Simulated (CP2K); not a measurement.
**CH3NSe2 (SMILES NC1[Se][Se]1), run twice**

Wanted: energy and gradient of CH3NSe2, GFN0-xTB.

Program for the calculation: CP2K 2026.2.

2 further runs of the same task are left out: 2 set aside as unsound or not needed.

## (1) The structure to begin with

CH3NSe2: 7 atoms, total charge 0, spin state singlet. SMILES: `NC1[Se][Se]1`. Geometry: a GFN2-xTB relaxation, a rough one for these elements and not checked as a minimum. This is one conformer, not always the lowest.

Bond lengths: N1–C2 1.405 Å, C2–Se3 1.952 Å, C2–Se4 1.952 Å, Se3–Se4 2.300 Å, N1–H5 1.013 Å, N1–H6 1.013 Å, C2–H7 1.097 Å. Some angles: N1–C2–Se3 115.8°, N1–C2–Se4 115.8°, Se3–C2–Se4 72.2°, C2–Se3–Se4 53.9°, C2–Se4–Se3 53.9°, N1–C2–H7 118.8°, Se3–C2–H7 112.8°, Se4–C2–H7 112.8°, C2–N1–H5 112.8°, C2–N1–H6 112.8°.

## (2) Try one

qs.inp

```
&GLOBAL
 PROJECT qs
 RUN_TYPE ENERGY_FORCE
 PRINT_LEVEL MEDIUM
&END GLOBAL

&FORCE_EVAL
 METHOD QS
 &DFT
  ! Quickstep
  &QS
   METHOD XTB
   EPS_DEFAULT 1.0E-10
   &XTB
    GFN_TYPE 0
    CHECK_ATOMIC_CHARGES F
   &END XTB
  &END QS
  ! no periodic images
  &POISSON
   PERIODIC NONE
   POISSON_SOLVER ANALYTIC
  &END POISSON
  ! self-consistent field
  &SCF
   SCF_GUESS ATOMIC
   EPS_SCF 1.0E-06
   MAX_SCF 86
   ADDED_MOS 4
   &DIAGONALIZATION
    ALGORITHM STANDARD
   &END DIAGONALIZATION
   &MIXING
    METHOD DIRECT_P_MIXING
    ALPHA 0.4
   &END MIXING
   &SMEAR ON
    METHOD FERMI_DIRAC
    ELECTRONIC_TEMPERATURE [K] 300
   &END SMEAR
  &END SCF
  ! extra output
  &PRINT
   &MOMENTS
    PERIODIC F
    REFERENCE COM
    MAX_MOMENT 1
   &END MOMENTS
   &MO ON
    ENERGIES T
    OCCUPATION_NUMBERS T
    NDIGITS 6
    &EACH
     QS_SCF 0
    &END EACH
    ADD_LAST NUMERIC
   &END MO
   &HIRSHFELD OFF
   &END HIRSHFELD
  &END PRINT
 &END DFT
 &SUBSYS
  &CELL
   ABC 12.2 13.4 11.6
   PERIODIC NONE
  &END CELL
  &COORD
   N     -0.639840     0.788780    -0.016380
   C      0.363870    -0.192390     0.045210
   Se    -0.268790     1.481590    -0.735630
   Se    -0.146250    -1.878290     0.885950
   H     -0.468790     1.481590    -0.735630
   H     -0.798240     1.245860     0.873920
   H      1.386970     0.113740     0.294090
  &END COORD
  &TOPOLOGY
   &CENTER_COORDINATES
   &END CENTER_COORDINATES
  &END TOPOLOGY
 &END SUBSYS
 &PRINT
  &FORCES ON
  &END FORCES
 &END PRINT
&END FORCE_EVAL
```

Started as:

```console
OMP_NUM_THREADS=1 cp2k.psmp qs.inp > qs.out
```

The log of the run:

```text
CP2K| version string:                                       CP2K version 2026.2
[...]
 GLOBAL| Method name                                                        CP2K
[...]
 GLOBAL| Run type                                                   ENERGY_FORCE
[...]
                             - Atoms:                                          7
[...]
                             - Spherical basis functions:                     32
[...]
 *** WARNING in particle_methods.F:720 :: The distance between the atoms 3 ***
 *** and 5 is only 0.200 angstrom and thus smaller than the threshold of   ***
 *** 0.500 angstrom                                                        ***
[...]
 Number of electrons:                                                         24
[...]
  Fermi energy:                                                -0.29902725936972
[...]
 TB_DIPOLE| Moment [Debye]         -4.39525890      24.43631668      -9.31360639
 TB_DIPOLE| Derivative [a.u.]       0.00000000       0.00000000       0.00000000
[...]
 ENERGY| Total FORCE_EVAL ( QS ) energy [hartree]             40.618514839268208
 FORCES| Atomic forces [hartree/bohr]
 FORCES|   Atom     x               y               z               |f|
 FORCES|      1 -1.26210283E+00 -2.45364861E+00  2.66295616E+00   3.83466173E+00
 FORCES|      2  6.14499736E-02 -9.60427722E-02  4.55429702E-04   1.14019826E-01
 FORCES|      3  2.15452875E+02  2.47826296E+00 -2.65809243E+00   2.15483523E+02
 FORCES|      4 -6.89567054E-03 -5.07261651E-02  3.11186782E-02   5.99088160E-02
 FORCES|      5 -2.14171034E+02  1.55798686E-01 -1.06254570E-01   2.14171117E+02
 FORCES|      6 -5.70749825E-02 -3.43780556E-02  6.10572389E-02   9.03736176E-02
 FORCES|      7 -1.72172074E-02  7.33961768E-04  8.75949691E-03   1.93313144E-02
 FORCES| Sum     2.29954944E-14 -6.91287305E-16 -1.21430643E-16
 FORCES| Total atomic force                                       2.30062032E-14
[...]
```

It took 0.24 s on 1 thread of Arm Neoverse V1, shared host.

## (3) What went wrong

It ran to the end. The result can't be trusted all the same.

What is wrong: two atoms lie on top of or far too near each other. As the program read them, the closest atoms are 0.20 Å apart, against 1.01 Å in the sound input.

## (4) Try two

qs.inp

```
&GLOBAL
  PROJECT_NAME qs
  RUN_TYPE ENERGY_FORCE
  PRINT_LEVEL MEDIUM
&END GLOBAL

&FORCE_EVAL
  METHOD Quickstep
  &DFT
    CHARGE 0
    MULTIPLICITY 1
    ! Quickstep
    &QS
      METHOD XTB
      EPS_DEFAULT 1.0E-08
      &XTB
        GFN_TYPE 0
        CHECK_ATOMIC_CHARGES F
      &END XTB
    &END QS
    &POISSON
      PERIODIC NONE
      POISSON_SOLVER ANALYTIC
    &END POISSON
    &SCF
      SCF_GUESS ATOMIC
      EPS_SCF 1.0E-08
      MAX_SCF 150
      ADDED_MOS 4
      EPS_DIIS 0.5
      &DIAGONALIZATION
        ALGORITHM STANDARD
      &END DIAGONALIZATION
      &MIXING
        METHOD DIRECT_P_MIXING
        ALPHA 0.4
      &END MIXING
      &SMEAR ON
        METHOD FERMI_DIRAC
        ELECTRONIC_TEMPERATURE [K] 300
      &END SMEAR
    &END SCF
    ! extra output
    &PRINT
      &MOMENTS
        PERIODIC F
        REFERENCE COM
        MAX_MOMENT 1
      &END MOMENTS
      &MO ON
        ENERGIES T
        OCCUPATION_NUMBERS T
        NDIGITS 6
        &EACH
          QS_SCF 0
        &END EACH
        ADD_LAST NUMERIC
      &END MO
      &HIRSHFELD OFF
      &END HIRSHFELD
    &END PRINT
  &END DFT
  &SUBSYS
    ! box in angstrom
    &CELL
      ABC [angstrom] 12.2 13.4 12.2
      PERIODIC NONE
    &END CELL
    &COORD
      N     -0.639840     0.788780    -0.016380
      C      0.363870    -0.192390     0.045210
      Se     0.302280    -1.559290    -1.347170
      Se    -0.146250    -1.878290     0.885950
      H     -0.468790     1.481590    -0.735630
      H     -0.798240     1.245860     0.873920
      H      1.386970     0.113740     0.294090
    &END COORD
    &TOPOLOGY
      &CENTER_COORDINATES
      &END CENTER_COORDINATES
    &END TOPOLOGY
  &END SUBSYS
  &PRINT
    &FORCES ON
    &END FORCES
  &END PRINT
&END FORCE_EVAL
```

Started as:

```console
OMP_NUM_THREADS=1 cp2k.psmp -i qs.inp > qs.out 2>&1
```

The log of the run:

```text
CP2K| version string:                                       CP2K version 2026.2
[...]
 GLOBAL| Method name                                                        CP2K
[...]
 GLOBAL| Run type                                                   ENERGY_FORCE
[...]
                             - Atoms:                                          7
[...]
                             - Spherical basis functions:                     32
[...]
 Number of electrons:                                                         24
[...]
  Fermi energy:                                                -0.34578983808810
[...]
 TB_DIPOLE| Moment [Debye]          0.85423307       2.88457489       0.59242527
 TB_DIPOLE| Derivative [a.u.]       0.00000000       0.00000000       0.00000000
[...]
 ENERGY| Total FORCE_EVAL ( QS ) energy [hartree]            -13.186599537411366
 FORCES| Atomic forces [hartree/bohr]
 FORCES|   Atom     x               y               z               |f|
 FORCES|      1 -7.48210407E-03  8.37302486E-03 -2.70999601E-04   1.12322245E-02
 FORCES|      2  1.42678640E-02 -7.36305701E-03  1.83498282E-03   1.61602510E-02
 FORCES|      3  1.86537385E-03  3.24905841E-03 -6.36995683E-03   7.39001693E-03
 FORCES|      4 -8.55762921E-04  1.34058372E-03  7.20628115E-03   7.37970074E-03
 FORCES|      5  9.31380430E-04 -2.44002459E-03  3.08486623E-03   4.04197838E-03
 FORCES|      6  2.18397378E-03 -1.55626470E-03 -3.06765184E-03   4.07457840E-03
 FORCES|      7 -1.09107250E-02 -1.60332069E-03 -2.41752193E-03   1.12897728E-02
 FORCES| Sum     8.15320034E-17  1.27068495E-16 -1.14058069E-16
 FORCES| Total atomic force                                       1.89217105E-16
[...]
```

Run time: 0.24 s. Hardware: 1 thread of Arm Neoverse V1, shared host.

## (5) What came out

At GFN0-xTB:

| quantity | value |
| --- | --- |
| total energy | -13.18660 Eh |
| dipole moment (from atomic charges alone) | 3.07 D |
| HOMO energy | -10.48 eV |
| LUMO energy | -8.51 eV |
| HOMO–LUMO gap | 1.97 eV |
| dispersion energy | -5.05 kJ/mol |
| largest force on an atom | 0.831 eV/Å |

**Reading.** The first attempt's energy was +1464.112 eV off this one. The dipole comes from point charges on the atoms alone, without atomic dipoles, so it is partial. The largest force is 0.83 eV/Å: the shape isn't a stationary point for this species at this level.
